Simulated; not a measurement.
# Si, 2 atoms: a single-point run with RPA energy on CPU cores

Aim: the ground state of Si in a cell of 2 atoms at the typed geometry, followed by RPA energy, and what it costs in time.

Method: DFT, r2SCAN, NC PseudoDojo, scalar-relativistic, in a development build.

## (1) The starting structure

Symmetry: Fd-3m, No. 227, cubic system. Conventional cell: a = 5.437 Å, b = 5.437 Å, c = 5.437 Å, α = 90.00°, β = 90.00°, γ = 90.00°. Around Si (site symmetry -43m) lie 4 Si at 2.35 Å.

Coordinates:

```cif
data_structure
_symmetry_space_group_name_H-M 'P 1'
_symmetry_Int_Tables_number 1
_cell_length_a 3.8445
_cell_length_b 3.8445
_cell_length_c 3.8445
_cell_angle_alpha 60.000
_cell_angle_beta 60.000
_cell_angle_gamma 60.000
_cell_volume 40.18
loop_
_atom_site_label
_atom_site_type_symbol
_atom_site_fract_x
_atom_site_fract_y
_atom_site_fract_z
_atom_site_occupancy
Si1 Si 0.00000 0.00000 0.00000 1
Si2 Si 0.25000 0.25000 0.25000 1
```

## (2) Running it

The input, input.yaml:

```yaml
crystal:
  lattice:
    - [0, 2.7185, 2.7185]
    - [2.7185, 0, 2.7185]
    - [2.7185, 2.7185, 0]
  atoms:
    - { symbol: Si, position: [0, 0, 0] }
    - { symbol: Si, position: [0.25, 0.25, 0.25] }
basis:
  ecutwfc: "310 eV"
  precision: f64
  ecutrho_ratio: 4
kpoints:
  mp_grid: { grid: [6, 6, 6], shift: [0, 0, 0] }
hamiltonian:
  xc: r2scan
  pseudopotentials: { kind: nc, accuracy: standard }
scf:
  occupations: { method: fixed }
  convergence: { dr2_threshold: "1e-8 eV" }
output:
  rpa_energy:
    n_bands: 100
    ecut_chi_ladder: ["150 eV", "175 eV", "200 eV"]
    long_wavelength: optical_limit
```

Launch:

```sh
$ dft run input.yaml --threads 32 --backend cpu --pin auto --events-out ev
```

Output is read from the event file ev (JSON lines; wall_s counts from the launch). This is an excerpt: events on set-up of hardware, phases and memory, routine notices, empty fields, the tables of k points, levels and occupations and some bookkeeping fields are left out, and numbers are rounded. The stream was stored slimmed: long arrays are kept only as their count, sum of squares and largest size, and of events that repeat many times not all were kept.

ev:

```text
{"event":"step_started","wall_s":0.026,"data":{"kind":"scf"}}
{"event":"scf_started","wall_s":0.041,"data":{"index":0,"role":"production"}}
{"event":"scf_iter","wall_s":0.060,"data":{"iter":1,"free_energy_ev":-232.11204,"output_side_evaluated":true,"harris_foulkes_ev":-232.26229,"e_count_term_ev":0.0,"delta":0.0448,"dr2_ev":0.750617,"dr2_onsite_gated":false,"dr2_tau_ev":0.231228,"dr2_pauli_tau_gated":false,"ethr_ev":0.009418,"mixer_reset":false,"v_tau_bounded_points":0,"v_tau_negative_prefactor_points":0,"v_tau_guard_min":0.01456,"v_tau_guard_expectation_ev":0.0,"v_tau_guard_on_finer_grid":false,"rebase_fallback_points":0,"tau_floor_points":0}}
{"event":"scf_iter","wall_s":0.068,"data":{"iter":2,"free_energy_ev":-232.14683,"output_side_evaluated":true,"harris_foulkes_ev":-232.141364,"e_count_term_ev":0.0,"abs_delta_harris_foulkes_plus_count_term_ev":0.120926,"delta":0.0205,"dr2_ev":0.137728,"dr2_onsite_gated":false,"dr2_tau_ev":0.01068,"dr2_pauli_tau_gated":false,"band_drift_ev":0.334348,"ethr_ev":0.009383,"mixer_reset":false,"v_tau_bounded_points":0,"v_tau_negative_prefactor_points":0,"v_tau_guard_min":0.006103,"v_tau_guard_expectation_ev":0.0,"v_tau_guard_on_finer_grid":false,"rebase_fallback_points":0,"tau_floor_points":0}}
{"event":"scf_iter","wall_s":0.077,"data":{"iter":3,"free_energy_ev":-232.152668,"output_side_evaluated":true,"harris_foulkes_ev":-232.152429,"e_count_term_ev":0.0,"abs_delta_harris_foulkes_plus_count_term_ev":0.01107,"delta":0.002019,"dr2_ev":0.0009882,"dr2_onsite_gated":false,"dr2_tau_ev":7.846e-05,"dr2_pauli_tau_gated":false,"band_drift_ev":0.191582,"ethr_ev":1.208e-05,"mixer_reset":false,"v_tau_bounded_points":0,"v_tau_negative_prefactor_points":0,"v_tau_guard_min":0.001334,"v_tau_guard_expectation_ev":0.0,"v_tau_guard_on_finer_grid":false,"rebase_fallback_points":0,"tau_floor_points":0,"period2_ratio":1.94919}}
{"event":"scf_iter","wall_s":0.085,"data":{"iter":4,"free_energy_ev":-232.152699,"output_side_evaluated":true,"harris_foulkes_ev":-232.152702,"e_count_term_ev":0.0,"abs_delta_harris_foulkes_plus_count_term_ev":0.000273,"delta":0.0001826,"dr2_ev":1.181e-05,"dr2_onsite_gated":false,"dr2_tau_ev":3.026e-06,"dr2_pauli_tau_gated":false,"band_drift_ev":0.006912,"ethr_ev":1.208e-05,"mixer_reset":false,"v_tau_bounded_points":0,"v_tau_negative_prefactor_points":0,"v_tau_guard_min":0.001196,"v_tau_guard_expectation_ev":0.0,"v_tau_guard_on_finer_grid":false,"rebase_fallback_points":0,"tau_floor_points":0,"period2_ratio":1.199296}}
{"event":"scf_iter","wall_s":0.092,"data":{"iter":5,"free_energy_ev":-232.152701,"output_side_evaluated":true,"harris_foulkes_ev":-232.152701,"e_count_term_ev":0.0,"abs_delta_harris_foulkes_plus_count_term_ev":1.322e-06,"delta":1.888e-05,"dr2_ev":1.091e-07,"dr2_onsite_gated":false,"dr2_tau_ev":1.507e-08,"dr2_pauli_tau_gated":false,"band_drift_ev":0.002041,"ethr_ev":1.476e-07,"mixer_reset":false,"v_tau_bounded_points":0,"v_tau_negative_prefactor_points":0,"v_tau_guard_min":0.00119,"v_tau_guard_expectation_ev":0.0,"v_tau_guard_on_finer_grid":false,"rebase_fallback_points":0,"tau_floor_points":0,"period2_ratio":0.85706}}
{"event":"scf_iter","wall_s":0.112,"data":{"iter":6,"free_energy_ev":-232.152701,"output_side_evaluated":true,"harris_foulkes_ev":-232.152701,"e_count_term_ev":0.0,"abs_delta_harris_foulkes_plus_count_term_ev":6.774e-08,"delta":1.78e-06,"dr2_ev":6.605e-10,"dr2_onsite_gated":false,"dr2_tau_ev":3.136e-10,"dr2_pauli_tau_gated":false,"band_drift_ev":0.0001829,"ethr_ev":1.363e-09,"mixer_reset":false,"v_tau_bounded_points":0,"v_tau_negative_prefactor_points":0,"v_tau_guard_min":0.001187,"v_tau_guard_expectation_ev":0.0,"v_tau_guard_on_finer_grid":false,"tau_floor_points":0}}
{"event":"scf_done","wall_s":0.112,"data":{"n_iterations":6,"n_hpsi":4641,"n_hpsi_bands":1371,"free_energy_ev":-232.152701,"lagrangian_ev":-232.152701,"components":{"e_band":6.320576,"e_kinetic":83.240771,"e_local":-48.188838,"e_nonlocal":32.035587,"e_hartree":15.139436,"e_xc":-86.112651,"e_vxc":-95.780139,"e_exx":0.0,"e_hubbard":0.0,"e_vhub":0.0,"e_paw":0.0,"e_vpaw":0.0,"e_vtau":4.734338,"e_constraint_dc":0.0,"e_ewald":-228.267006,"e_disp":0.0,"e_smearing":0.0,"e_veff_alias":0.0,"e_penalty":0.0},"n_electrons":8.0,"fermi_energy_ev":6.174397,"magnetization_mub":0.0,"absolute_magnetization_mub":0.0,"n_hpsi_eigenvalue_checks":128,"missing_band_search":"by_band_table","post_processed":false,"stopped_at_budget":false,"ns_held":false,"mixing_algorithm":"MSR1","dielectric_reading":{"verdict":"not_negative","readings":[{"re":1.151911,"abs_im":0.0,"n_memories":1},{"re":0.927534,"abs_im":0.0,"n_memories":2},{"re":1.022236,"abs_im":0.06573,"n_memories":3},{"re":0.893685,"abs_im":0.0,"n_memories":4}],"read_at":"this_close"}}}
{"event":"nscf","wall_s":0.120,"data":{"n_k":1,"n_bands":7,"n_guard_bands":2,"n_alloc":1,"k_batch":1}}
{"event":"nscf","wall_s":0.133,"data":{"n_k":1,"n_bands":7,"n_guard_bands":2,"n_alloc":1,"k_batch":1}}
{"event":"nscf","wall_s":0.150,"data":{"n_k":16,"n_bands":105,"n_guard_bands":5,"n_alloc":16,"k_batch":1}}
{"event":"screening_qpoint","wall_s":1.130,"data":{"pass":"rpa_energy","iq":2,"n_done":0,"n_q":16}}
{"event":"screening_qpoint","wall_s":1.556,"data":{"pass":"rpa_energy","iq":3,"n_done":1,"n_q":16}}
{"event":"screening_qpoint","wall_s":2.015,"data":{"pass":"rpa_energy","iq":4,"n_done":2,"n_q":16}}
{"event":"screening_qpoint","wall_s":2.282,"data":{"pass":"rpa_energy","iq":5,"n_done":3,"n_q":16}}
{"event":"screening_qpoint","wall_s":2.648,"data":{"pass":"rpa_energy","iq":6,"n_done":4,"n_q":16}}
{"event":"screening_qpoint","wall_s":3.509,"data":{"pass":"rpa_energy","iq":7,"n_done":5,"n_q":16}}
{"event":"screening_qpoint","wall_s":4.483,"data":{"pass":"rpa_energy","iq":8,"n_done":6,"n_q":16}}
{"event":"screening_qpoint","wall_s":5.321,"data":{"pass":"rpa_energy","iq":9,"n_done":7,"n_q":16}}
{"event":"screening_qpoint","wall_s":5.856,"data":{"pass":"rpa_energy","iq":10,"n_done":8,"n_q":16}}
{"event":"screening_qpoint","wall_s":6.278,"data":{"pass":"rpa_energy","iq":11,"n_done":9,"n_q":16}}
{"event":"screening_qpoint","wall_s":7.255,"data":{"pass":"rpa_energy","iq":12,"n_done":10,"n_q":16}}
{"event":"screening_qpoint","wall_s":7.854,"data":{"pass":"rpa_energy","iq":13,"n_done":11,"n_q":16}}
{"event":"screening_qpoint","wall_s":8.170,"data":{"pass":"rpa_energy","iq":14,"n_done":12,"n_q":16}}
{"event":"screening_qpoint","wall_s":9.018,"data":{"pass":"rpa_energy","iq":15,"n_done":13,"n_q":16}}
{"event":"screening_qpoint","wall_s":9.787,"data":{"pass":"rpa_energy","iq":16,"n_done":14,"n_q":16}}
{"event":"screening_qpoint","wall_s":10.313,"data":{"pass":"rpa_energy","iq":1,"n_done":15,"n_q":16}}
{"event":"rpa_energy","wall_s":10.491,"data":{"e_x_ev":-57.829727,"e_kinetic_ev":83.240774,"e_ion_electron_ev":-16.153254,"e_hartree_ev":15.139434,"e_ion_ion_ev":-228.267006,"e_xc_own_core_ev":-86.112649,"e_xc_valence_only_ev":-65.632644,"e_exx_core_valence_xc_dropped_ev":-203.869779,"e_exx_core_valence_xc_semilocal_ev":-224.349784,"e_c_ev":-11.8904,"e_c_stderr_ev":0.003251,"e_rpa_core_valence_xc_dropped_ev":-215.760178,"e_rpa_core_valence_xc_semilocal_ev":-236.240184,"rungs":[{"ecut_chi_ev":150.0,"mean_plane_waves":167.060185,"sphere_equivalent_cutoff_ev":149.667292,"e_c_ev":-11.436699,"tail":{"inverse_cube_ev":-0.332172,"inverse_fourth_ev":-0.03262,"density_gradient_ev":-0.01803}},{"ecut_chi_ev":175.0,"mean_plane_waves":211.439815,"sphere_equivalent_cutoff_ev":175.120145,"e_c_ev":-11.532982,"tail":{"inverse_cube_ev":-0.262452,"inverse_fourth_ev":-0.02383,"density_gradient_ev":-0.01217}},{"ecut_chi_ev":200.0,"mean_plane_waves":257.671296,"sphere_equivalent_cutoff_ev":199.796997,"e_c_ev":-11.595977,"tail":{"inverse_cube_ev":-0.215362,"inverse_fourth_ev":-0.01831,"density_gradient_ev":-0.008756}}],"n_stars_without_structure_factor":0,"electron_density_inv_ang3":0.1991,"n_bands":100,"n_bands_solved":105,"multiplets_cut":[{"spin":"up","ik":0,"bands_in_whole_multiplets":99,"multiplet_ends_at":102},{"spin":"up","ik":3,"bands_in_whole_multiplets":99,"multiplet_ends_at":101}],"n_occ":[4],"min_transition_ev":0.842302,"min_direct_gap_ev":2.697717,"frontier_bands":[{"spin":"up","highest_filled_band":4,"indirect_gap_upper_bound_ev":0.842302,"resolution_ev":6.038e-08,"filled_top_ev":6.174397,"filled_top_k_frac":[0.0,0.0,0.0],"empty_bottom_ev":7.016699,"empty_bottom_k_frac":[0.0,0.333333,0.333333],"filled_span_ev":4.061866,"empty_span_ev":3.778013,"n_points":18,"n_points_off_mesh":2,"n_points_not_locked":0}],"indirect_gap_upper_bound_ev":0.842302,"kmesh":[6,6,6],"kmesh_half_shift":[0,0,0],"n_q_irreducible":16,"screening_pairs":[1255,3456],"long_wavelength_term":{"energy_ev":-0.04086,"linear_part":{"uncapped_ev":-0.06918,"frequency_sum_error_ev":-1.884e-10}},"frequency_nodes":{"min_count":12,"max_count":14,"response_reach_ev":546.706124},"long_wavelength":"optical_limit","exchange_singularity":"wigner_seitz","response_sphere":"centred_on_transfer","band_sum":"completed","frequency_rule":{"kind":"spectrum"},"screening_pair_density":{"ecutfock_ratio":4,"fft_box":[18,18,18]},"exchange_pair_density":{"ecutfock_ratio":4,"fft_box":[25,25,25]}}}
{"event":"finished","wall_s":10.492,"data":{"n_iterations":6,"converged":true,"free_energy_ev":-232.152701,"memory":{"peak_rss_gib":0.834717}}}
{"event":"step_finished","wall_s":10.498,"data":{"kind":"scf"}}
```

It took 62 s on 32 threads of Arm Neoverse V2 (Grace), shared host; peak memory 0.83 GiB. The event stream spans 10 s; the rest of the wall time lies outside it (start-up, file handling, exit). 

## (3) Derived from the events

Residual in the first SCF:

(pass, log10 dr2): (1, -0.1), (2, -0.9), (3, -3.0), (4, -4.9), (5, -7.0), (6, -9.2)

Time by stage:

```csv
stage,seconds,share (%)
start-up,0.041,0
first SCF,0.071,1
all after it,10,99
```

RPA correlation energy by cutoff of the response:

```csv
cutoff (eV),mean plane waves,Ec (eV)
150,167,-11.4367
175,211,-11.5330
200,258,-11.5960
```

## (4) Summary of results

```
                      quantity                                                      value
time per pass of the first SCF                                                    0.012 s
                   free energy                           -232.1527 eV (-116.0764 eV/atom)
          electrons solved for                                                          8
             SCF passes in all                                                          6
        RPA correlation energy                                -11.890 eV (-5.945 eV/atom)
                exact exchange                                                 -57.830 eV
                     wall time  62 s (32 threads of Arm Neoverse V2 (Grace), shared host)
```

**Reading.** Of the time up to the last event, 99 % went to the work after the first SCF (RPA energy). The reported correlation energy lies 0.294 eV from that at the highest cutoff, which shows how much the extrapolation supplies.
